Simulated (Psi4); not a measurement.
**M06-L/def2-TZVPP (core potential) run of CdClF (SMILES [F][Cd][Cl])**

Aim: the electrostatic solvation energy at fixed shape (ddCOSMO, ethanol) of CdClF at M06-L/def2-TZVPP (core potential), from 2 runs. 

The calculation is run with Psi4 1.11.

2 further runs of the same task are left out: 1 that didn't finish, 1 set aside as unsound or not needed.

## Step 1: The structure to begin with

CdClF has 3 atoms, charge 0, and is taken as a singlet. As SMILES, `[F][Cd][Cl]`. The coordinates come from a PBE0-D4/def2-TZVP relaxation.

Bond lengths: F1–Cd2 1.929 Å, Cd2–Cl3 2.252 Å. Angles: F1–Cd2–Cl3 180.0°.

## Step 2: A single-point energy at M06-L/def2-TZVPP (core potential)

cdclf.json

```json
{
  "schema_name": "qcschema_input",
  "schema_version": 1,
  "molecule": {
    "schema_name": "qcschema_molecule",
    "schema_version": 2,
    "symbols": ["F", "Cd", "Cl"],
    "geometry": [-0.89761991, 3.70310731, -0.10261213, -0.05385719, 0.15722521, -0.01322808, 0.93087909, -3.98240884, 0.09089583],
    "molecular_charge": 0,
    "molecular_multiplicity": 1,
    "fix_symmetry": "c1"
  },
  "driver": "energy",
  "model": {
    "method": "m06-l",
    "basis": "def2-TZVPP"
  },
  "keywords": {
    "scf_type": "pk"
  }
}
```

Started as:

```bash
$ psi4 --qcschema cdclf.json -n 1 --memory 1600MB
```

stdout:

```text
Psi4 1.11 release

   => Loading Basis Set <=

    Name: DEF2-TZVPP
    Role: ORBITAL
    Keyword: BASIS

    !!!  WARNING: ECP capability is in beta. Please check occupations closely.  !!!

         ---------------------------------------------------------
                                   SCF
                              RKS Reference
                        1 Threads,   1525 MiB Core
         ---------------------------------------------------------

  ==> Geometry <==

    Molecular point group: c1
    Full point group: C1

    Geometry (in Bohr), charge = 0, multiplicity = 1:

       Center              X                  Y                   Z               Mass
    ------------   -----------------  -----------------  -----------------  -----------------
         F            0.000063445249    -0.000046974080     4.120006125795    18.998403162730
         CD           0.000063445249    -0.000046974080     0.474021361269   113.903365090000
         CL          -0.000241128465     0.000178528542    -3.782399347975    34.968852682000

  Running in c1 symmetry.

  Rotational constants: A = 59344727.08992  B =      0.07096  C =      0.07096 [cm^-1]
  Rotational constants: A = 1779110160362.63672  B =   2127.31797  C =   2127.31797 [MHz]
  Nuclear repulsion =  148.609892871855521

  Charge       = 0
  Multiplicity = 1
  Electrons    = 46
  Nalpha       = 23
  Nbeta        = 23

  ==> Algorithm <==

  SCF Algorithm Type is PK.
  DIIS enabled.
  MOM disabled.
  Fractional occupation disabled.
  Guess Type is SAD.
  Energy threshold   = 1.00e-06
  Density threshold  = 1.00e-06
  Integral threshold = 1.00e-12

  ==> Primary Basis <==

  Basis Set: DEF2-TZVPP
    Blend: DEF2-TZVPP
    Number of shells: 41
    Number of basis functions: 129
    Number of Cartesian functions: 155
    Spherical Harmonics?: true
    Max angular momentum: 4

  Core potential: DEF2-TZVPP
    Number of shells: 4
    Number of ECP primitives: 14
    Number of ECP core electrons: 28
    Max angular momentum: 3

  ==> DFT Potential <==

   => LibXC <=

    Version 7.1.2

   => Composite Functional: M06-L <=

    M06-L Meta-GGA XC Functional

    Deriv               =              1
    GGA                 =           TRUE
    Meta                =           TRUE

    Exchange Hybrid     =          FALSE
    MP2 Hybrid          =          FALSE

   => Exchange Functionals <=

    1.0000   XC_MGGA_X_M06_L

   => Correlation Functionals <=

    1.0000   XC_MGGA_C_M06_L

   => LibXC Density Thresholds  <==

    XC_MGGA_C_M06_L:  1.00E-12
    XC_MGGA_X_M06_L:  1.00E-15

   => Molecular Quadrature <=

    Radial Scheme          =       TREUTLER
    Pruning Scheme         =           NONE
    Nuclear Scheme         =       TREUTLER

    Blocking Scheme        =         OCTREE
    BS radius alpha        =              1
    Pruning alpha          =              1
    Radial Points          =             75
    Spherical Points       =            302
    Total Points           =          64552
    Total Blocks           =            559
    Max Points             =            253
    Max Functions          =            121
    Weights Tolerance      =       1.00E-15

  ==> Integral Setup <==

  Using in-core PK algorithm.
   Calculation information:
      Number of atoms:                   3
      Number of AO shells:              41
      Number of primitives:             70
      Number of atomic orbitals:       155
      Number of basis functions:       129

      Integral cutoff                 1.00e-12
      Number of threads:                 1

  Performing in-core PK
  Using 70316610 doubles for integral storage.
  We computed 285111 shell quartets total.
  Whereas there are 371091 unique shell quartets.

  ==> DiskJK: Disk-Based J/K Matrices <==

    J tasked:                  Yes
    K tasked:                   No
    wK tasked:                  No
    Memory [MiB]:             1029
    Schwarz Cutoff:          1E-12

  Cached 25.0% of DFT collocation blocks in 0.103 [GiB].

  Minimum eigenvalue in the overlap matrix is 6.9216004090E-03.
  Reciprocal condition number of the overlap matrix is 1.7956797390E-03.
    Using symmetric orthogonalization.

  ==> Pre-Iterations <==

  SCF Guess: Superposition of Atomic Densities via on-the-fly atomic UHF (no occupation information).

   -------------------------
    Irrep   Nso     Nmo
   -------------------------
     A        129     129
   -------------------------
    Total     129     129
   -------------------------

  ==> Iterations <==

                        Total Energy        Delta E     RMS |[F,P]|

   @RKS iter SAD:  -727.10620117812073   -7.27106e+02   0.00000e+00
   @RKS iter   1:  -727.83440231731288   -7.28201e-01   5.69586e-03 ADIIS/DIIS
   @RKS iter   2:  -726.00490745808520    1.82949e+00   1.78088e-02 ADIIS/DIIS
   @RKS iter   3:  -727.96641998168695   -1.96151e+00   2.91383e-03 ADIIS/DIIS
   @RKS iter   4:  -728.01946139952906   -5.30414e-02   1.31101e-03 ADIIS/DIIS
   @RKS iter   5:  -728.03111335833432   -1.16520e-02   4.12012e-04 ADIIS/DIIS
   @RKS iter   6:  -728.03197212865439   -8.58770e-04   1.95990e-04 ADIIS/DIIS
   @RKS iter   7:  -728.03219359180684   -2.21463e-04   2.44217e-05 DIIS
   @RKS iter   8:  -728.03219680533368   -3.21353e-06   1.13691e-05 DIIS
   @RKS iter   9:  -728.03219757151828   -7.66185e-07   2.27381e-06 DIIS
   @RKS iter  10:  -728.03219759349645   -2.19782e-08   6.33735e-07 DIIS
  Energy and wave function converged.

  ==> Post-Iterations <==

   Electrons on quadrature grid:
      Ntotal   =   46.0000047130 ; deviation = 4.713e-06

    Orbital Energies [Eh]
    ---------------------

    Doubly Occupied:

       1A   -101.167198     2A    -24.438068     3A     -9.396624
       4A     -7.102677     5A     -7.096715     6A     -7.096715
       7A     -4.134546     8A     -2.662269     9A     -2.662269
      10A     -2.654789    11A     -1.083334    12A     -0.775207
      13A     -0.535360    14A     -0.526868    15A     -0.526868
      16A     -0.525497    17A     -0.525496    18A     -0.352478
      19A     -0.344559    20A     -0.320051    21A     -0.320051
      22A     -0.292240    23A     -0.292240

    Virtual:

      24A     -0.105252    25A     -0.028393    26A     -0.028393
      27A      0.075957    28A      0.105507    29A      0.169861
      30A      0.169861    31A      0.268197    32A      0.342957
      33A      0.351519    34A      0.351519    35A      0.363381
      36A      0.363468    37A      0.373286    38A      0.373286
      39A      0.458098    40A      0.458117    41A      0.536297
      42A      0.575757    43A      0.575757    44A      0.592592
      45A      0.724343    46A      0.724343    47A      0.760528
      48A      0.949893    49A      1.016894    50A      1.425813
      51A      1.495358    52A      1.495358    53A      1.567492
      54A      1.567496    55A      1.576505    56A      1.576505
      57A      1.775607    58A      1.775675    59A      1.824213
      60A      1.824213    61A      1.885180    62A      1.885180
      63A      1.912849    64A      1.981494    65A      2.010886
      66A      2.011564    67A      2.026737    68A      2.113053
      69A      2.113382    70A      2.125202    71A      2.125202
      72A      2.160883    73A      2.160883    74A      2.220220
      75A      2.220220    76A      2.253690    77A      2.323706
      78A      2.323706    79A      2.355948    80A      2.355968
      81A      2.453008    82A      2.453008    83A      2.699513
      84A      2.759430    85A      3.034556    86A      3.316101
      87A      3.316101    88A      3.517125    89A      3.929888
      90A      5.171508    91A      5.171508    92A      5.175192
      93A      5.175276    94A      5.248213    95A      5.248213
      96A      5.580687    97A      6.100165    98A      6.100197
      99A      6.100250   100A      6.100250   101A      6.100422
     102A      6.100665   103A      6.109682   104A      6.109682
     105A      6.193524   106A      7.060407   107A      7.061105
     108A      7.071630   109A      7.071630   110A      7.077886
     111A      7.077886   112A      7.153205   113A      8.027029
     114A      8.027230   115A      8.085285   116A      8.085285
     117A      8.214539   118A      8.443355   119A      8.443871
     120A      8.534926   121A      8.534926   122A      8.923277
     123A     10.801823   124A     10.801823   125A     11.023026
     126A     24.675850   127A     36.194952   128A     56.871137
     129A    113.723369

    Final Occupation by Irrep:
              A
    DOCC [    23 ]
    NA   [    23 ]
    NB   [    23 ]

  @RKS Final Energy:  -728.03219759349645

   => Energetics <=

    Nuclear Repulsion Energy =            148.6098928718555214
    One-Electron Energy =               -1369.0758590651410032
    Two-Electron Energy =                 546.8271839006915798
    DFT Exchange-Correlation Energy =     -54.3934153009024897
    Empirical Dispersion Energy =           0.0000000000000000
    VV10 Nonlocal Energy =                  0.0000000000000000
    Total Energy =                       -728.0321975934964485

Computation Completed

Properties will be evaluated at   0.000000,   0.000000,   0.000000 [a0]

Properties computed using the SCF density matrix

 Multipole Moments:

 ------------------------------------------------------------------------------------
     Multipole            Electronic (a.u.)      Nuclear  (a.u.)        Total (a.u.)
 ------------------------------------------------------------------------------------

 L = 1.  Multiply by 2.5417464519 to convert [e a0] to [Debye]
 Dipole X            :          0.0023702           -0.0022593            0.0001109
 Dipole Y            :         -0.0017548            0.0016727           -0.0000821
 Dipole Z            :         17.5860401          -17.7403066           -0.1542665
 Magnitude           :                                                    0.1542665

 ------------------------------------------------------------------------------------

	total time  =          6 seconds =       0.10 minutes

    Psi4 run time: 0:00:05.90
```

The result, in JSON:

```text
{
 "driver": "energy",
 "model": {
  "method": "m06-l",
  "basis": "def2-TZVPP"
 },
 "success": true,
 "return_result": -728.0321975934964,
 "properties": {
  "calcinfo_nbasis": 129,
  "calcinfo_nmo": 129,
  "calcinfo_nalpha": 23,
  "calcinfo_nbeta": 23,
  "calcinfo_natom": 3,
  "nuclear_repulsion_energy": 148.60989287185552,
  "return_energy": -728.0321975934964,
  "scf_one_electron_energy": -1369.075859065141,
  "scf_two_electron_energy": 546.8271839006916,
  "scf_xc_energy": -54.39341530090249,
  "scf_dipole_moment": [0.00011089793621914517, -8.20618858197726e-05, -0.15426646465763127],
  "scf_total_energy": -728.0321975934964,
  "scf_iterations": 10
 }
}
```

It took 6.6 s on 1 thread of AMD EPYC 9B45 (Zen 5), shared host; peak memory 0.85 GiB.

[end of part 1 of 2]
